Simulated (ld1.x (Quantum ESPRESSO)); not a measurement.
# A PAW potential for bromine, from input to tests, part 2 of 2

Aim: build the potential from the settings below, then test how well it stands in for the atom: other configurations, scattering, ghost states and the plane-wave cutoff that it needs.

ld1.x (Quantum ESPRESSO) 7.5; PBEsol, scalar-relativistic. Earlier steps stand in the parts before.

## Step 3: Transferability test

Br.test.in reads:

```
 &input
   title='Br', zed=35., rel=1, dft='PBESOL', iswitch=2,
   config='[Ar] 3d10 4s2 4p5 4f-2'
 /
 &test
   file_pseudo='Br.UPF', nconf=8,
   configts(1)='3s2 3p6 3d10 4s2 4p5',
   configts(2)='3s2 3p6 3d10 4s2 4p4',
   configts(3)='3s2 3p6 3d10 4s2 4p3',
   configts(4)='3s2 3p6 3d10 4s2 4p2',
   configts(5)='3s2 3p6 3d9 4s2 4p5',
   configts(6)='3s2 3p6 3d10 4s2 4p4.5',
   configts(7)='3s2 3p6 3d10 4s1 4p5',
   configts(8)='3s2 3p6 3d10 4s2 4p5.3'
 /
```

Run with:

```
$ ld1.x < Br.test.in > Br.test.out
```

Br.test.out, the pseudopotential blocks:

```text
     ---------------------- Testing the pseudopotential ----------------------

     Br
     scalar relativistic calculation

     atomic number is 35.00   valence charge is 25.00
     dft =SLA  PW   PSX  PSC   lsd =0 sic =0 latt =0  beta=0.20 tr2=1.0E-14
     mesh =1213 r(mesh) =  98.95369 xmin = -7.00 dx = 0.01250

     n l     nl             e AE (Ry)        e PS (Ry)    De AE-PS (Ry)
     1 0     3S   1( 2.00)      -17.46564      -17.46511       -0.00054
     2 1     3P   1( 6.00)      -12.73409      -12.73357       -0.00052
     3 2     3D   1(10.00)       -4.90328       -4.90290       -0.00039
     2 0     4S   1( 2.00)       -1.47978       -1.47975       -0.00003
     3 1     4P   1( 5.00)       -0.57733       -0.57727       -0.00007

     eps = 9.3E-15  iter = 12

     Etot =   -5209.380599 Ry,   -2604.690299 Ha,  -70877.233787 eV
     Etotps =  -943.959826 Ry,    -471.979913 Ha,  -12843.227720 eV

     Ekin =     909.363461 Ry,     454.681731 Ha,   12372.520194 eV
     Encl =   -2358.190653 Ry,   -1179.095327 Ha,  -32084.818354 eV
     Ehrt =     685.550070 Ry,     342.775035 Ha,    9327.383880 eV
     Ecxc =    -180.682705 Ry,     -90.341353 Ha,   -2458.313439 eV
     (Ecc =      -0.696765 Ry,      -0.348383 Ha,      -9.479976 eV)

     ---------------------- End of pseudopotential test ----------------------

     ---------------------- Testing the pseudopotential ----------------------

     Br
     scalar relativistic calculation

     atomic number is 35.00   valence charge is 25.00
     dft =SLA  PW   PSX  PSC   lsd =0 sic =0 latt =0  beta=0.20 tr2=1.0E-14
     mesh =1213 r(mesh) =  98.95369 xmin = -7.00 dx = 0.01250

     n l     nl             e AE (Ry)        e PS (Ry)    De AE-PS (Ry)
     1 0     3S   1( 2.00)      -18.29025      -18.28965       -0.00060
     2 1     3P   1( 6.00)      -13.55852      -13.55792       -0.00060
     3 2     3D   1(10.00)       -5.72650       -5.72603       -0.00047
     2 0     4S   1( 2.00)       -2.23456       -2.23444       -0.00012
     3 1     4P   1( 4.00)       -1.28438       -1.28426       -0.00011

     eps = 8.7E-15  iter = 10

     Etot =   -5208.457936 Ry,   -2604.228968 Ha,  -70864.680322 eV
     Etotps =  -943.037084 Ry,    -471.518542 Ha,  -12830.673173 eV
     dEtot_ae =       0.922663 Ry
     dEtot_ps =       0.922742 Ry,   Delta E=      -0.000080 Ry

     Ekin =     908.414331 Ry,     454.207166 Ha,   12359.606620 eV
     Encl =   -2337.263010 Ry,   -1168.631505 Ha,  -31800.083268 eV
     Ehrt =     665.835585 Ry,     332.917793 Ha,    9059.154647 eV
     Ecxc =    -180.023991 Ry,     -90.011995 Ha,   -2449.351172 eV
     (Ecc =      -0.696765 Ry,      -0.348383 Ha,      -9.479976 eV)

     ---------------------- End of pseudopotential test ----------------------

     ---------------------- Testing the pseudopotential ----------------------

     Br
     scalar relativistic calculation

     atomic number is 35.00   valence charge is 25.00
     dft =SLA  PW   PSX  PSC   lsd =0 sic =0 latt =0  beta=0.20 tr2=1.0E-14
     mesh =1213 r(mesh) =  98.95369 xmin = -7.00 dx = 0.01250

     n l     nl             e AE (Ry)        e PS (Ry)    De AE-PS (Ry)
     1 0     3S   1( 2.00)      -19.23908      -19.23841       -0.00067
     2 1     3P   1( 6.00)      -14.50693      -14.50621       -0.00071
     3 2     3D   1(10.00)       -6.67260       -6.67201       -0.00059
     2 0     4S   1( 2.00)       -3.07656       -3.07627       -0.00030
     3 1     4P   1( 3.00)       -2.07585       -2.07567       -0.00018

     eps = 9.8E-15  iter = 15

     Etot =   -5206.784285 Ry,   -2603.392143 Ha,  -70841.909143 eV
     Etotps =  -941.363301 Ry,    -470.681650 Ha,  -12807.900184 eV
     dEtot_ae =       2.596313 Ry
     dEtot_ps =       2.596526 Ry,   Delta E=      -0.000213 Ry

     Ekin =     906.648145 Ry,     453.324073 Ha,   12335.576434 eV
     Encl =   -2312.854322 Ry,   -1156.427161 Ha,  -31467.986144 eV
     Ehrt =     644.104141 Ry,     322.052071 Ha,    8763.483286 eV
     Ecxc =    -179.261265 Ry,     -89.630632 Ha,   -2438.973760 eV
     (Ecc =      -0.696765 Ry,      -0.348383 Ha,      -9.479976 eV)

     ---------------------- End of pseudopotential test ----------------------

     ---------------------- Testing the pseudopotential ----------------------

     Br
     scalar relativistic calculation

     atomic number is 35.00   valence charge is 25.00
     dft =SLA  PW   PSX  PSC   lsd =0 sic =0 latt =0  beta=0.20 tr2=1.0E-14
     mesh =1213 r(mesh) =  98.95369 xmin = -7.00 dx = 0.01250

     n l     nl             e AE (Ry)        e PS (Ry)    De AE-PS (Ry)
     1 0     3S   1( 2.00)      -20.29255      -20.29176       -0.00079
     2 1     3P   1( 6.00)      -15.55970      -15.55878       -0.00092
     3 2     3D   1(10.00)       -7.72184       -7.72103       -0.00082
     2 0     4S   1( 2.00)       -3.98665       -3.98604       -0.00061
     3 1     4P   1( 2.00)       -2.93419       -2.93388       -0.00032

     eps = 6.8E-15  iter = 14

     Etot =   -5204.284670 Ry,   -2602.142335 Ha,  -70807.900139 eV
     Etotps =  -938.863512 Ry,    -469.431756 Ha,  -12773.888826 eV
     dEtot_ae =       5.095929 Ry
     dEtot_ps =       5.096315 Ry,   Delta E=      -0.000386 Ry

     Ekin =     903.976133 Ry,     451.988067 Ha,   12299.221860 eV
     Encl =   -2285.386059 Ry,   -1142.693029 Ha,  -31094.261383 eV
     Ehrt =     620.972007 Ry,     310.486004 Ha,    8448.754568 eV
     Ecxc =    -178.425594 Ry,     -89.212797 Ha,   -2427.603871 eV
     (Ecc =      -0.696765 Ry,      -0.348383 Ha,      -9.479976 eV)

     ---------------------- End of pseudopotential test ----------------------

     ---------------------- Testing the pseudopotential ----------------------

     Br
     scalar relativistic calculation

     atomic number is 35.00   valence charge is 25.00
     dft =SLA  PW   PSX  PSC   lsd =0 sic =0 latt =0  beta=0.20 tr2=1.0E-14
     mesh =1213 r(mesh) =  98.95369 xmin = -7.00 dx = 0.01250

     n l     nl             e AE (Ry)        e PS (Ry)    De AE-PS (Ry)
     1 0     3S   1( 2.00)      -19.26295      -19.25639       -0.00656  !
     2 1     3P   1( 6.00)      -14.51480      -14.50582       -0.00898  !
     3 2     3D   1( 9.00)       -6.67121       -6.66172       -0.00949  !
     2 0     4S   1( 2.00)       -2.43411       -2.43425        0.00015
     3 1     4P   1( 5.00)       -1.41903       -1.41881       -0.00022

     eps = 9.3E-15  iter = 22

     Etot =   -5203.615399 Ry,   -2601.807700 Ha,  -70798.794254 eV
     Etotps =  -938.197516 Ry,    -469.098758 Ha,  -12764.827496 eV
     dEtot_ae =       5.765199 Ry
     dEtot_ps =       5.762310 Ry,   Delta E=       0.002889 Ry

     Ekin =     906.469990 Ry,     453.234995 Ha,   12333.152512 eV
     Encl =   -2313.864406 Ry,   -1156.932203 Ha,  -31481.729040 eV
     Ehrt =     647.896660 Ry,     323.948330 Ha,    8815.083132 eV
     Ecxc =    -178.699760 Ry,     -89.349880 Ha,   -2431.334099 eV
     (Ecc =      -0.696765 Ry,      -0.348383 Ha,      -9.479976 eV)

     ---------------------- End of pseudopotential test ----------------------

     ---------------------- Testing the pseudopotential ----------------------

     Br
     scalar relativistic calculation

     atomic number is 35.00   valence charge is 25.00
     dft =SLA  PW   PSX  PSC   lsd =0 sic =0 latt =0  beta=0.20 tr2=1.0E-14
     mesh =1213 r(mesh) =  98.95369 xmin = -7.00 dx = 0.01250

     n l     nl             e AE (Ry)        e PS (Ry)    De AE-PS (Ry)
     1 0     3S   1( 2.00)      -17.86070      -17.86013       -0.00057
     2 1     3P   1( 6.00)      -13.12908      -13.12853       -0.00055
     3 2     3D   1(10.00)       -5.29780       -5.29737       -0.00042
     2 0     4S   1( 2.00)       -1.84461       -1.84455       -0.00007
     3 1     4P   1( 4.50)       -0.91882       -0.91873       -0.00009

     eps = 7.6E-15  iter = 17

     Etot =   -5209.007714 Ry,   -2604.503857 Ha,  -70872.160430 eV
     Etotps =  -943.586911 Ry,    -471.793456 Ha,  -12838.153950 eV
     dEtot_ae =       0.372885 Ry
     dEtot_ps =       0.372915 Ry,   Delta E=      -0.000030 Ry

     Ekin =     908.984657 Ry,     454.492329 Ha,   12367.366301 eV
     Encl =   -2348.200030 Ry,   -1174.100015 Ha,  -31948.889002 eV
     Ehrt =     675.997226 Ry,     337.998613 Ha,    9197.410814 eV
     Ecxc =    -180.368765 Ry,     -90.184382 Ha,   -2454.042064 eV
     (Ecc =      -0.696765 Ry,      -0.348383 Ha,      -9.479976 eV)

     ---------------------- End of pseudopotential test ----------------------

     ---------------------- Testing the pseudopotential ----------------------

     Br
     scalar relativistic calculation

     atomic number is 35.00   valence charge is 25.00
     dft =SLA  PW   PSX  PSC   lsd =0 sic =0 latt =0  beta=0.20 tr2=1.0E-14
     mesh =1213 r(mesh) =  98.95369 xmin = -7.00 dx = 0.01250

     n l     nl             e AE (Ry)        e PS (Ry)    De AE-PS (Ry)
     1 0     3S   1( 2.00)      -18.40776      -18.40771       -0.00005
     2 1     3P   1( 6.00)      -13.67534      -13.67500       -0.00033
     3 2     3D   1(10.00)       -5.84110       -5.84095       -0.00015
     2 0     4S   1( 1.00)       -2.29463       -2.29417       -0.00046
     3 1     4P   1( 5.00)       -1.33267       -1.33250       -0.00017

     eps = 8.3E-15  iter = 22

     Etot =   -5207.501867 Ry,   -2603.750934 Ha,  -70851.672342 eV
     Etotps =  -942.081219 Ry,    -471.040609 Ha,  -12817.667956 eV
     dEtot_ae =       1.878732 Ry
     dEtot_ps =       1.878608 Ry,   Delta E=       0.000124 Ry

     Ekin =     907.269389 Ry,     453.634694 Ha,   12344.028882 eV
     Encl =   -2332.850310 Ry,   -1166.425155 Ha,  -31740.045426 eV
     Ehrt =     663.402906 Ry,     331.701453 Ha,    9026.056359 eV
     Ecxc =    -179.903203 Ry,     -89.951601 Ha,   -2447.707771 eV
     (Ecc =      -0.696765 Ry,      -0.348383 Ha,      -9.479976 eV)

     ---------------------- End of pseudopotential test ----------------------

     ---------------------- Testing the pseudopotential ----------------------

     Br
     scalar relativistic calculation

     atomic number is 35.00   valence charge is 25.00
     dft =SLA  PW   PSX  PSC   lsd =0 sic =0 latt =0  beta=0.20 tr2=1.0E-14
     mesh =1213 r(mesh) =  98.95369 xmin = -7.00 dx = 0.01250

     n l     nl             e AE (Ry)        e PS (Ry)    De AE-PS (Ry)
     1 0     3S   1( 2.00)      -17.24739      -17.24688       -0.00051
     2 1     3P   1( 6.00)      -12.51586      -12.51536       -0.00050
     3 2     3D   1(10.00)       -4.68522       -4.68485       -0.00036
     2 0     4S   1( 2.00)       -1.27510       -1.27508       -0.00002
     3 1     4P   1( 5.30)       -0.38590       -0.38585       -0.00005

     eps = 7.0E-15  iter = 10

     Etot =   -5209.524788 Ry,   -2604.762394 Ha,  -70879.195587 eV
     Etotps =  -944.104023 Ry,    -472.052012 Ha,  -12845.189618 eV
     dEtot_ae =      -0.144190 Ry
     dEtot_ps =      -0.144197 Ry,   Delta E=       0.000007 Ry

     Ekin =     909.505094 Ry,     454.752547 Ha,   12374.447202 eV
     Encl =   -2363.680090 Ry,   -1181.840045 Ha,  -32159.505949 eV
     Ehrt =     690.924408 Ry,     345.462204 Ha,    9400.505463 eV
     Ecxc =    -180.853435 Ry,     -90.426717 Ha,   -2460.636335 eV
     (Ecc =      -0.696765 Ry,      -0.348383 Ha,      -9.479976 eV)

     ---------------------- End of pseudopotential test ----------------------
```

Energies count from the reference configuration 3s2 3p6 3d10 4s2 4p5; the error is all-electron less pseudo.

| valence configuration | charge | ΔE all-electron (eV) | error AE − PS (meV) |
| --- | --- | --- | --- |
| 3s2 3p6 3d10 4s2 4p4 | +1 | 12.553 | -1.1 |
| 3s2 3p6 3d10 4s2 4p3 | +2 | 35.325 | -2.9 |
| 3s2 3p6 3d10 4s2 4p2 | +3 | 69.334 | -5.3 |
| 3s2 3p6 3d9 4s2 4p5 | +1 | 78.440 | +39 |
| 3s2 3p6 3d10 4s2 4p4.5 | +0.5 | 5.073 | -0.4 |
| 3s2 3p6 3d10 4s1 4p5 | +1 | 25.561 | +1.7 |
| 3s2 3p6 3d10 4s2 4p5.3 | -0.3 | -1.962 | +0.1 |

## Step 4: Does it scatter like the atom?

Taken from the files of the generation run. The phase is arctan(r·u′/u) with u = r·R, unwrapped, with energies in Ry. A pole is an energy at which the radial function vanishes at the test radius. The pseudo phase is shifted by a multiple of π to meet the all-electron one at the reference energy. Levels narrower than the energy grid can be missing from the poles. Left out: s, p, f, where the overlap operator is not positive , so their phases aren't trusted. The last column is the largest difference on the grid between −1 and +1 Ry.

```tsv
channel	radius (bohr)	reference (Ry)	poles AE	poles PS	window around the reference with phases within 0.05 rad (Ry)	largest difference near zero (rad)
d	1.21	-4.90	-4.10	-4.10	the whole range	0.001
```

Phases (rad) along the scan:

| E (Ry) | d AE | d PS |
| --- | --- | --- |
| -19.00 | 1.373 | 1.373 |
| -18.04 | 1.367 | 1.367 |
| -17.08 | 1.361 | 1.361 |
| -16.12 | 1.353 | 1.353 |
| -15.16 | 1.345 | 1.345 |
| -14.20 | 1.336 | 1.336 |
| -13.24 | 1.325 | 1.325 |
| -12.28 | 1.313 | 1.313 |
| -11.32 | 1.297 | 1.297 |
| -10.36 | 1.278 | 1.277 |
| -9.40 | 1.251 | 1.251 |
| -8.44 | 1.212 | 1.212 |
| -7.48 | 1.146 | 1.145 |
| -6.52 | 0.987 | 0.986 |
| -5.56 | 0.130 | 0.130 |
| -4.60 | -1.401 | -1.401 |
| -3.64 | -1.652 | -1.652 |
| -2.68 | -1.747 | -1.747 |
| -1.72 | -1.808 | -1.808 |
| -0.76 | -1.859 | -1.859 |
| 0.20 | -1.910 | -1.910 |
| 1.16 | -1.968 | -1.969 |
| 2.12 | -2.041 | -2.042 |
| 3.08 | -2.139 | -2.141 |
| 4.04 | -2.281 | -2.285 |
| 5.00 | -2.502 | -2.508 |

## Step 5: Cutoff and ghost test in a Bessel basis

This step uses the generator's waves and projectors in a separate script. Basis: spherical Bessel functions vanishing at 20 bohr, q² up to the cutoff; potential fixed at the reference.

No cutoffs are read. The overlap operator is not positive in s, p, f (lowest eigenvalue -3.314), so the test is not defined there. The ghost test is not conclusive.

## Step 6: Summary of results

The summary covers parts 1 to 2.

| quantity | value |
| --- | --- |
| cutoffs | not determined |
| bound ghosts | not determined |
| largest test error (AE − PS) | +39 meV, for 3s2 3p6 3d9 4s2 4p5 |
| largest phase difference near zero energy, channels read | 0.001 rad |
| lowest eigenvalue of the overlap (Bessel basis) | -3.314 (f) |

What this shows: The overlap operator is not positive definite in s, p, f, so a plane-wave run would break down once the basis is large enough. The worst unpolarised test, 3s2 3p6 3d9 4s2 4p5, is off by 39 meV on 78.4 eV; by total energies transferability rates as fair. That test lies far up in energy; among those under 40 eV, nearer to bonding, the largest error is 2.9 meV. No cutoffs are read. Ghosts could not be judged. Near zero energy the phases of the channels with partial waves that could be evaluated agree within 0.001 rad. All of this concerns the isolated atom, not yet a solid.

The run behind this took 2.6 s (wall time) on one thread of Intel Xeon 6975P-C. The machine was shared with other jobs, which can slow a run.
